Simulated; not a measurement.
# LiP2: one candidate structure, part 2 of 2

Where does LiP2 go from the start given, NiO2 type (C2/m, No. 12)?

DFT PBE, scalar-relativistic, plane waves, PAW. Earlier steps stand in the parts before.

## 4. Rough relaxation on the coarse mesh

The input, input.yaml:

```yaml
crystal:
  lattice:
    - [-1.905533409, 2.4766495059, 2.8553040096]
    - [1.905533409, -2.4766495059, 2.8553040096]
    - [1.905533409, 2.4766495059, -2.8553040096]
  atoms:
    - { symbol: Li, position: [0.0, 0.0, 0.0] }
    - { symbol: P, position: [0.6771750837, 0.1771750837, 0.5] }
    - { symbol: P, position: [0.3228249163, 0.8228249163, 0.5] }
basis:
  ecutwfc: 420
kpoints:
  mp_grid: { grid: [6, 6, 6] }
hamiltonian:
  xc: pbe
scf:
  occupations: { method: gaussian, width: 0.1 }
  lower_state_search: "off"
output:
  forces: true
  stress: true
  eigenvalues: true
relax:
  adjacent_minimum: "off"
  f_tol: 0.04
  max_steps: 70
  cell: { stress_tol: 0.4 }
```

Run with:

```bash
> dft run input.yaml --threads 1 --pin off --max-ram 2560MiB --backend cpu --events-out ev --progress --plain --runs-dir out
```

What it wrote (excerpt; [...] marks lines left out):

```text
Warning: RAYON_NUM_THREADS=1 ignored (pool sized by the plan → 1); use --threads N
[...]
Pseudopotentials: kind: paw
Pseudopotential: Li, paw, valence charge 3, recommended cutoff 420 eV (normal), Li.paw
Pseudopotential: P, paw, valence charge 5, recommended cutoff 420 eV (normal), P.paw
Functional definition: PBE
[...]
Crystal: 3 atoms, lattice volume = 53.901 Å³
Basis set: ecut = 420 eV, 1047 PW (Γ), exchange–correlation on 60×60×60 points (8 copies of the dense FFT grid, shifted against one another)
Bands: 11, of which v1, the nominal top of the filled ones, is band 7 counted from 1 (6 counted from 0)
Symmetry: 8 space group operations
Space group: Immm (ITA 71), of the structure as read, at distance tolerance 3.8e-5 Å
k-points: 46 of 216
[...]
SCF iter   1: F=—  HF=-1716.209656 eV  |F-HF|=—  |Δ(HF+E_count)|=         —  Δρ=2.21e-3  dr2=2.67e-3  ethr=1.77e-3  ⟨swp⟩=6.1  Hψ=3773  notcnv=0
[...]
--- Stress (GPa, compression-positive) ---
       -0.177204       0.000000       0.000000
        0.000000       0.197103       0.000000
        0.000000       0.000000      -0.091810
  P = ⅓ Tr σ = -0.0240 GPa (-0.240 kbar)
--- Band table (eV; the first three rows and the last of 46) ---
  k-point 0: bands = ["-40.6416", "-7.9059", "-0.7549", "1.2720", "3.7616", "3.8469", "5.0053", "5.9321", "9.6332", "11.1065", "11.2777"]
[...]
--- Relaxed structure (2 steps of the walk, 2 accepted, 1 SCFs on fresh bases) ---
  F+E_penalty+E_count = -1716.21077588 eV   max|allowed force component| = 1.433e-3 eV/Å   (the final SCF, on the basis selected at the relaxed cell)
  cell:  # Å, volume = 53.7178 Å³
    - [-1.884878544676878, 2.4830639367570653, 2.869374763268471]
    - [1.884878544676878, -2.4830639367570653, 2.869374763268471]
    - [1.884878544676878, 2.4830639367570653, -2.869374763268471]
  atoms:
    - { symbol: Li, position: [0.0, 0.0, 0.0] }
    - { symbol: P, position: [0.6764637156050881, 0.17646371560508808, 0.5] }
    - { symbol: P, position: [0.323536284394912, 0.823536284394912, 0.5] }
```

It took 8.1 s on 1 thread of Arm Neoverse V1, shared host; peak memory 0.32 GiB.

Relaxation path:

```csv
step,E - E(step 1) (eV/cell),largest force component (eV/Å),pressure (GPa),volume (Å³)
1,0.0000,0.0419,0.02,53.90
2,-0.0017,0.0010,-0.02,53.72
3,-0.0017,0.0014,-0.02,53.72
```

Step 1 is the start. Step 3 repeats the geometry before it on a plane-wave basis chosen anew for that cell, so its energy need not be comparable with the rows above.

Lengths and angles in the start's conventional setting:

|  | before | after | change |
| --- | --- | --- | --- |
| a (Å) | 3.811 | 3.770 | -1.1 % |
| b (Å) | 4.953 | 4.966 | +0.3 % |
| c (Å) | 5.711 | 5.739 | +0.5 % |
| volume (Å³/atom) | 17.97 | 17.91 | -0.3 % |
| shortest distance (Å) | 2.024 | 2.025 | +0.1 % |
| space group (0.01 Å) | Immm | Immm | same |

Forces and stress were held to the start's 8 operations: a distortion of lower symmetry was not tested.

## 5. Relaxing cell and atoms

The input, input.yaml:

```yaml
crystal:
  lattice:
    - [-1.8848785447, 2.4830639368, 2.8693747633]
    - [1.8848785447, -2.4830639368, 2.8693747633]
    - [1.8848785447, 2.4830639368, -2.8693747633]
  atoms:
    - { symbol: Li, position: [0.0, 0.0, 0.0] }
    - { symbol: P, position: [0.6764637156, 0.1764637156, 0.5] }
    - { symbol: P, position: [0.3235362844, 0.8235362844, 0.5] }
basis:
  ecutwfc: 420
kpoints:
  mp_grid: { grid: [16, 16, 16] }
hamiltonian:
  xc: pbe
scf:
  occupations: { method: gaussian, width: 0.1 }
output:
  forces: true
  stress: true
  eigenvalues: true
relax:
  adjacent_minimum: "off"
  f_tol: 0.01
  max_steps: 80
  cell: { stress_tol: 0.05 }
```

Run with:

```bash
> dft run input.yaml --threads 1 --pin off --max-ram 2560MiB --backend cpu --events-out ev --progress --plain --runs-dir out
```

What it wrote:

```text
Warning: RAYON_NUM_THREADS=1 ignored (pool sized by the plan → 1); use --threads N
[... 9 set-up lines as earlier in the session ...]
Crystal: 3 atoms, lattice volume = 53.718 Å³
Basis set: ecut = 420 eV, 1055 PW (Γ), exchange–correlation on 60×60×60 points (8 copies of the dense FFT grid, shifted against one another)
Bands: 11, of which v1, the nominal top of the filled ones, is band 7 counted from 1 (6 counted from 0)
[... 2 set-up lines as earlier in the session ...]
k-points: 621 of 4096
[... 8 set-up lines as earlier in the session ...]
SCF iter   1: F=—  HF=-1716.205989 eV  |F-HF|=—  |Δ(HF+E_count)|=         —  Δρ=2.55e-3  dr2=3.75e-3  ethr=1.77e-3  ⟨swp⟩=6.2  Hψ=51583  notcnv=0
preconditioner: auto → Kerker (q_TF=auto, 2.154 Å⁻¹)  [metal: Δε(μ)=0.003 eV  Ē_g=9.442 eV  σ=0.100 eV  W_gap=0.02  n_scr=12 (ndim 8)  ℏωp=16.8 eV  f_vac=0.000  D(μ)=1.17/eV (n_scr^D=4)]
SCF iter   2: F=—  HF=-1716.204962 eV  |F-HF|=—  |Δ(HF+E_count)|=   1.03e-3  Δρ=1.64e-3  dr2=1.78e-3  ethr=2.89e-5  ⟨swp⟩=2.6  Hψ=14934  notcnv=0  defer=8
SCF iter   3: F=—  HF=-1716.205030 eV  |F-HF|=—  |Δ(HF+E_count)|=   6.87e-5  Δρ=5.18e-4  dr2=2.26e-4  ethr=1.37e-5  ⟨swp⟩=2.1  Hψ=9875  notcnv=0  defer=8
SCF iter   4: F=—  HF=-1716.204981 eV  |F-HF|=—  |Δ(HF+E_count)|=   4.94e-5  Δρ=2.82e-4  dr2=6.34e-5  ethr=1.74e-6  ⟨swp⟩=2.2  Hψ=8567  notcnv=0  defer=8
SCF iter   5: F=—  HF=-1716.204981 eV  |F-HF|=—  |Δ(HF+E_count)|=   1.29e-7  Δρ=1.19e-4  dr2=9.21e-6  ethr=4.87e-7  ⟨swp⟩=2.1  Hψ=10010  notcnv=0  defer=8
SCF iter   6: F=—  HF=-1716.204979 eV  |F-HF|=—  |Δ(HF+E_count)|=   2.28e-6  Δρ=4.61e-5  dr2=1.48e-6  ethr=7.08e-8  ⟨swp⟩=2.5  Hψ=9681  notcnv=0  defer=8
SCF iter   7: F=-1716.204978 eV  HF=-1716.204978 eV  |F-HF|=3.59e-8  |Δ(HF+E_count)|=   4.46e-7  Δρ=7.69e-6  dr2=5.12e-8  ethr=7.69e-10  ⟨swp⟩=7.2  Hψ=42962  notcnv=0
SCF 1 converged in 7 iterations: F = -1716.204978 eV  dr2 = 5.12e-8
relax step   1: F+E_penalty+E_count = -1716.20497815 eV  Δ(F+E_penalty+E_count) = +0.000e0 eV  max|allowed force component| = 7.100e-2 eV/Å  Δτ_max = 0.0000 Å  P = -0.127 GPa  Ω = 53.718 Å³  (7 SCF iters, dr2 threshold 1.00e-7 eV, accepted)
Crystal: 3 atoms, lattice volume = 53.648 Å³
Basis set: ecut = 420 eV, 1051 PW (Γ), exchange–correlation on 60×60×60 points (8 copies of the dense FFT grid, shifted against one another)
[... 2 set-up lines as earlier in the session ...]
iter 1 solved again at ethr=6.42e-7 eV; its pass at ethr=3.10e-3 eV (dr2=8.34e-5 eV) is discarded
SCF iter   1: F=—  HF=-1716.206127 eV  |F-HF|=—  |Δ(HF+E_count)|=         —  Δρ=4.00e-4  dr2=9.52e-5  ethr=6.42e-7  ⟨swp⟩=3.1  Hψ=57370  notcnv=0
preconditioner: auto → Kerker (q_TF=auto, 2.154 Å⁻¹)  [metal: Δε(μ)=0.013 eV  Ē_g=9.447 eV  σ=0.100 eV  W_gap=0.07  n_scr=12 (ndim 8)  ℏωp=16.8 eV  f_vac=0.000  D(μ)=1.15/eV (n_scr^D=4)]
SCF iter   2: F=—  HF=-1716.206116 eV  |F-HF|=—  |Δ(HF+E_count)|=   1.10e-5  Δρ=2.37e-4  dr2=3.58e-5  ethr=6.42e-7  ⟨swp⟩=1.0  Hψ=6845  notcnv=0
SCF iter   3: F=—  HF=-1716.206110 eV  |F-HF|=—  |Δ(HF+E_count)|=   5.58e-6  Δρ=3.95e-5  dr2=9.04e-7  ethr=2.75e-7  ⟨swp⟩=2.2  Hψ=10138  notcnv=0
SCF iter   4: F=—  HF=-1716.206110 eV  |F-HF|=—  |Δ(HF+E_count)|=   6.53e-8  Δρ=1.72e-5  dr2=3.24e-7  ethr=2.31e-9  ⟨swp⟩=8.9  Hψ=40992  notcnv=0
SCF iter   5: F=-1716.206110 eV  HF=-1716.206110 eV  |F-HF|=9.40e-9  |Δ(HF+E_count)|=   8.81e-8  Δρ=4.76e-6  dr2=2.62e-8  ethr=2.31e-9  ⟨swp⟩=5.0  Hψ=22589  notcnv=0
SCF 2 converged in 5 iterations: F = -1716.206110 eV  dr2 = 2.62e-8
relax step   2: F+E_penalty+E_count = -1716.20611016 eV  Δ(F+E_penalty+E_count) = -1.132e-3 eV  max|allowed force component| = 2.133e-2 eV/Å  Δτ_max = 0.0059 Å  P = +0.005 GPa  Ω = 53.648 Å³  energy of the carried Pulay correction = +6.318e-6 eV  (5 SCF iters, dr2 threshold 3.00e-7 eV, accepted)
Crystal: 3 atoms, lattice volume = 53.757 Å³
iter 1 solved again at ethr=3.05e-7 eV; its pass at ethr=3.10e-3 eV (dr2=3.96e-5 eV) is discarded
SCF iter   1: F=—  HF=-1716.206321 eV  |F-HF|=—  |Δ(HF+E_count)|=         —  Δρ=3.20e-4  dr2=6.51e-5  ethr=3.05e-7  ⟨swp⟩=3.1  Hψ=56010  notcnv=0
preconditioner: auto → Kerker (q_TF=auto, 2.153 Å⁻¹)  [metal: Δε(μ)=0.012 eV  Ē_g=9.441 eV  σ=0.100 eV  W_gap=0.07  n_scr=12 (ndim 8)  ℏωp=16.8 eV  f_vac=0.000  D(μ)=1.14/eV (n_scr^D=4)]
SCF iter   2: F=—  HF=-1716.206312 eV  |F-HF|=—  |Δ(HF+E_count)|=   9.37e-6  Δρ=1.92e-4  dr2=2.63e-5  ethr=3.05e-7  ⟨swp⟩=1.0  Hψ=6841  notcnv=0
SCF iter   3: F=—  HF=-1716.206305 eV  |F-HF|=—  |Δ(HF+E_count)|=   6.98e-6  Δρ=3.78e-5  dr2=7.44e-7  ethr=2.03e-7  ⟨swp⟩=2.3  Hψ=10119  notcnv=0
SCF iter   4: F=—  HF=-1716.206305 eV  |F-HF|=—  |Δ(HF+E_count)|=   1.33e-7  Δρ=1.46e-5  dr2=1.79e-7  ethr=6.43e-10  ⟨swp⟩=8.7  Hψ=41323  notcnv=0
SCF iter   5: F=-1716.206305 eV  HF=-1716.206305 eV  |F-HF|=2.01e-9  |Δ(HF+E_count)|=   4.87e-8  Δρ=2.66e-6  dr2=5.42e-9  ethr=6.43e-10  ⟨swp⟩=5.1  Hψ=22992  notcnv=0
SCF 3 converged in 5 iterations: F = -1716.206305 eV  dr2 = 5.42e-9
relax step   3: F+E_penalty+E_count = -1716.20630485 eV  Δ(F+E_penalty+E_count) = -1.947e-4 eV  max|allowed force component| = 4.990e-3 eV/Å  Δτ_max = 0.0030 Å  P = -0.013 GPa  Ω = 53.757 Å³  energy of the carried Pulay correction = -3.521e-6 eV  (5 SCF iters, dr2 threshold 8.36e-8 eV, accepted)
Initial wavefunctions: pseudopotential atomic-orbital guess (no wavefunctions were taken with the density)
iter 1 solved again at ethr=7.72e-7 eV; its pass at ethr=3.10e-3 eV (dr2=1.00e-4 eV) is discarded
SCF iter   1: F=—  HF=-1716.206314 eV  |F-HF|=—  |Δ(HF+E_count)|=         —  Δρ=2.68e-5  dr2=1.69e-8  ethr=7.72e-7  ⟨swp⟩=4.1  Hψ=74069  notcnv=0
eigensolver tolerance schedule: the retry pair's looser diagonalisation over-reported the residual by 5932.83 of it (diagonalisation noise at an unbounded share of the residual, at the tolerance the schedule requests for it); recorded, not acted on — ethr = c·dr2/N_el stays at c = 1.0e-1
preconditioner: auto → Kerker (q_TF=auto, 2.153 Å⁻¹)  [metal: Δε(μ)=0.012 eV  Ē_g=9.440 eV  σ=0.100 eV  W_gap=0.07  n_scr=12 (ndim 8)  ℏωp=16.8 eV  f_vac=0.000  D(μ)=1.14/eV (n_scr^D=4)]
SCF iter   2: F=—  HF=-1716.206322 eV  |F-HF|=—  |Δ(HF+E_count)|=   8.59e-6  Δρ=1.37e-5  dr2=5.85e-9  ethr=1.30e-10  ⟨swp⟩=3.6  Hψ=14646  notcnv=0
SCF iter   3: F=—  HF=-1716.206323 eV  |F-HF|=—  |Δ(HF+E_count)|=   1.25e-6  Δρ=1.59e-6  dr2=8.19e-10  ethr=4.50e-11  ⟨swp⟩=2.8  Hψ=11215  notcnv=0
SCF iter   4: F=—  HF=-1716.206323 eV  |F-HF|=—  |Δ(HF+E_count)|=   8.88e-9  Δρ=7.86e-7  dr2=2.47e-10  ethr=6.30e-12  ⟨swp⟩=2.4  Hψ=10322  notcnv=0
SCF iter   5: F=-1716.206323 eV  HF=-1716.206323 eV  |F-HF|=3.18e-12  |Δ(HF+E_count)|=   2.47e-9  Δρ=6.71e-8  dr2=1.81e-12  ethr=1.00e-12  ⟨swp⟩=7.8  Hψ=45802  notcnv=0
SCF 4 converged in 5 iterations: F = -1716.206323 eV  dr2 = 1.81e-12
relax step   4: F+E_penalty+E_count = -1716.20632349 eV  Δ(F+E_penalty+E_count) = -1.864e-5 eV  max|allowed force component| = 4.951e-3 eV/Å  Δτ_max = 0.0000 Å  P = -0.012 GPa  Ω = 53.757 Å³  stress off target by 3.16e-2 GPa  SCF on the basis re-selected at this cell (its energy is not comparable with the rows above)  (5 SCF iters)
basis re-selected at this cell: Δ(F+E_penalty+E_count) = -1.864e-5 eV, ΔP = +0.001 GPa vs the last step (what re-selecting the basis moved, of the pressure what is left beyond the Pulay correction that the steps carried, after the strain that the cell walked since its last selection, with what the two solves' SCF thresholds leave and, on support functions, any second-order correction that the steps lacked; it is no measure of the basis error at this ecutwfc). This SCF's stress stands 3.16e-2 GPa from its target on what of the cell is left free (relax.cell.stress_tol is 5.00e-2 GPa) and its largest allowed force component is 4.95e-3 eV/Å (relax.f_tol is 1.00e-2 eV/Å): within both
SCF converged after 5 iterations
Free energy (F): -1716.206323 eV
Harris-Foulkes:  -1716.206323 eV  (|F-HF|=3.18e-12)
Internal energy: -1716.200605 eV  (E = F + TS)
E sigma→0 (E₀):  -1716.203464 eV
Entropy (-TS):   -0.005718 eV (-1.906 meV/atom)
Fermi energy:    5.412659 eV
--- Per-component energies (eV) ---
  E_band       = -82.624570
  E_kinetic    = 159.621493
  E_local      = -243.476922  (includes V_loc(G=0)·N_el)
  E_nonlocal   = 34.997754
  E_hartree    = 63.694438
  E_xc         = -132.155697
  E_vxc        = -133.280953  (∫ρ·V_xc dr)
  E_paw        = -1159.768382  (= ΣΔE_a)
  E_vpaw       = -27.874847  (= ΣTr[D̂ρ^β])
  E_aug_tail   = 0.000023  (compensation charges beyond the density's cutoff)
  E_ewald      = -439.113313
  E_smearing   = -0.005718  (= −TS)
  E_closure    = 0.000000  (closes the sum)
  Σ components = -1716.206323   (vs F -1716.206323, Δ=0.00e0)
--- Forces (eV/Å), atoms counted from 1 ---
  atom   1  Li     0.00000000    -0.00000000     0.00000000
  atom   2  P     -0.00000000     0.00000000    -0.00495079
  atom   3  P      0.00000000    -0.00000000     0.00495079
  max |Σ_I F_I| component: 1.11e-16 eV/Å
--- Stress (GPa, compression-positive) ---
        0.006090       0.000000       0.000000
        0.000000      -0.009541      -0.000000
        0.000000      -0.000000      -0.031602
  P = ⅓ Tr σ = -0.0117 GPa (-0.117 kbar)
--- Band table (eV; the first three rows and the last of 621) ---
  k-point 0: bands = ["-40.6695", "-7.9156", "-0.7983", "1.2475", "3.7198", "3.8160", "5.0441", "6.0574", "9.6014", "11.2634", "11.3207"]
  k-point 1: bands = ["-40.6694", "-7.8824", "-0.8618", "1.1908", "3.8208", "3.8384", "4.9177", "5.9255", "9.7255", "10.7959", "11.3359"]
  k-point 2: bands = ["-40.6693", "-7.7853", "-1.0270", "1.0426", "3.8514", "4.0255", "4.5771", "5.7087", "9.9983", "10.1803", "11.2074"]
  k-point 620: bands = ["-40.6689", "-6.4431", "-3.8018", "0.2796", "1.3885", "2.8920", "8.6772", "8.9440", "9.3093", "11.6257", "12.5500"]
--- Relaxed structure (3 steps of the walk, 3 accepted, 1 SCFs on fresh bases) ---
  F+E_penalty+E_count = -1716.20632349 eV   max|allowed force component| = 4.951e-3 eV/Å   (the final SCF, on the basis selected at the relaxed cell)
  cell:  # Å, volume = 53.7565 Å³
    - [-1.8637369033276125, 2.498345713817177, 2.8862506776558026]
    - [1.8637369033276125, -2.498345713817177, 2.8862506776558026]
    - [1.8637369033276125, 2.498345713817177, -2.8862506776558026]
  atoms:
    - { symbol: Li, position: [-7.557062161086194e-20, -7.557062161086194e-20, 1.5965302096342844e-36] }
    - { symbol: P, position: [0.6749163910169668, 0.1749163910169667, 0.5000000000000001] }
    - { symbol: P, position: [0.32508360898303323, 0.8250836089830332, 0.5] }
```

Run time: 2.1 min. Hardware: 1 thread of Arm Neoverse V1, shared host; peak memory 0.65 GiB.

Relaxation path:

```
step  energy from step 1 (eV/cell)  largest force component (eV/Å)  pressure (GPa)  volume (Å³)
   1                        0.0000                          0.0710           -0.13        53.72
   2                       -0.0011                          0.0213            0.00        53.65
   3                       -0.0013                          0.0050           -0.01        53.76
   4                       -0.0013                          0.0050           -0.01        53.76
```

Step 1 is the start. Step 4 repeats the geometry before it on a plane-wave basis chosen anew for that cell, so its energy need not be comparable with the rows above.

Lengths and angles in the start's conventional setting:

|  | before | after | change |
| --- | --- | --- | --- |
| a (Å) | 3.770 | 3.727 | -1.1 % |
| b (Å) | 4.966 | 4.997 | +0.6 % |
| c (Å) | 5.739 | 5.773 | +0.6 % |
| volume (Å³/atom) | 17.91 | 17.92 | +0.1 % |
| shortest distance (Å) | 2.025 | 2.019 | -0.3 % |
| space group (0.01 Å) | Immm | Immm | same |

The run keeps the 8 symmetry operations of the start, so it could not have lowered the symmetry.

## 6. Variant: ecutwfc 550 eV, scf.algorithm density_mixing

The input, input.yaml:

```yaml
crystal:
  lattice:
    - [-1.8637369033, 2.4983457138, 2.8862506777]
    - [1.8637369033, -2.4983457138, 2.8862506777]
    - [1.8637369033, 2.4983457138, -2.8862506777]
  atoms:
    - { symbol: Li, position: [0.0, 0.0, 0.0] }
    - { symbol: P, position: [0.674916391, 0.174916391, 0.5] }
    - { symbol: P, position: [0.325083609, 0.825083609, 0.5] }
basis:
  ecutwfc: "550 eV"
kpoints:
  mp_grid: { grid: [16, 16, 16] }
hamiltonian:
  xc: pbe
scf:
  occupations: { method: gaussian, width: 0.1 }
  algorithm: density_mixing
output:
  forces: true
  eigenvalues: true
  stress: true
```

Run with:

```bash
> dft run input.yaml --threads 1 --pin off --max-ram 2560MiB --backend cpu --events-out ev --progress --plain --runs-dir out
```

What it wrote (excerpt; [...] marks lines left out):

```text
Warning: RAYON_NUM_THREADS=1 ignored (pool sized by the plan → 1); use --threads N
[...]
[... 4 set-up lines as earlier in the session ...]
[...]
Crystal: 3 atoms, lattice volume = 53.757 Å³
Basis set: ecut = 550 eV, 1545 PW (Γ), exchange–correlation on 72×72×72 points (8 copies of the dense FFT grid, shifted against one another)
Bands: 11, of which v1, the nominal top of the filled ones, is band 7 counted from 1 (6 counted from 0)
[... 2 set-up lines as earlier in the session ...]
k-points: 621 of 4096
[...]
SCF iter   1: F=—  HF=-1716.208285 eV  |F-HF|=—  |Δ(HF+E_count)|=         —  Δρ=2.68e-3  dr2=4.13e-3  ethr=1.77e-3  ⟨swp⟩=6.2  Hψ=51936  notcnv=0
[...]
SCF iter   7: F=-1716.207127 eV  HF=-1716.207127 eV  |F-HF|=2.52e-8  |Δ(HF+E_count)|=   3.96e-7  Δρ=6.56e-6  dr2=3.75e-8  ethr=7.69e-10  ⟨swp⟩=7.2  Hψ=43221  notcnv=0
[...]
SCF converged after 7 iterations
Free energy (F): -1716.207127 eV
[...]
E sigma→0 (E₀):  -1716.204267 eV
Entropy (-TS):   -0.005719 eV (-1.906 meV/atom)
Fermi energy:    5.412562 eV
[...]
--- Forces (eV/Å), atoms counted from 1 ---
  atom   1  Li     0.00000000     0.00000000     0.00000000
  atom   2  P      0.00000000     0.00000000    -0.00549371
  atom   3  P      0.00000000    -0.00000000     0.00549371
[...]
--- Stress (GPa, compression-positive) ---
        0.006325       0.000000      -0.000000
        0.000000      -0.009805      -0.000000
       -0.000000      -0.000000      -0.034929
  P = ⅓ Tr σ = -0.0128 GPa (-0.128 kbar)
--- Band table (eV; the first three rows and the last of 621) ---
  k-point 0: bands = ["-40.6700", "-7.9159", "-0.7985", "1.2473", "3.7198", "3.8158", "5.0439", "6.0573", "9.6012", "11.2632", "11.3206"]
[...]
```

It took 33 s on 1 thread of Arm Neoverse V1, shared host; peak memory 0.74 GiB.

| run | ending | energy change | pressure (GPa) | gap (eV) | force (eV/Å) | cycles | time |
| --- | --- | --- | --- | --- | --- | --- | --- |
| step 5 | converged | 0 | 0.0 | 0.00 | 0.00 | - | 2.1 min |
| variant | converged | -0.3 meV/atom | 0.0 | 0.00 | 0.01 | 7 | 33 s |

Changing the cutoff and solver hardly moves the energy: -0.3 meV/atom.

## 7. Results

The summary covers parts 1 to 2. Changes of volume or cell count from the first structure of part 1.

Formation energies count from the elements, computed with the same settings in runs not shown here.

| quantity | value |
| --- | --- |
| cell (conventional) | a = 3.727 Å, b = 4.997 Å, c = 5.773 Å, α = 90.00°, β = 90.00°, γ = 90.00° |
| space group | Immm (No. 71) |
| volume | 17.92 Å³/atom |
| gap on the mesh | none (metal) |
| formation energy from the elements | -0.056 eV/atom |

What this shows: The structure ended in another space group than at the start: C2/m to Immm. With -0.06 eV/atom it lies under the elements, which doesn't yet make it stable against other compounds of them.
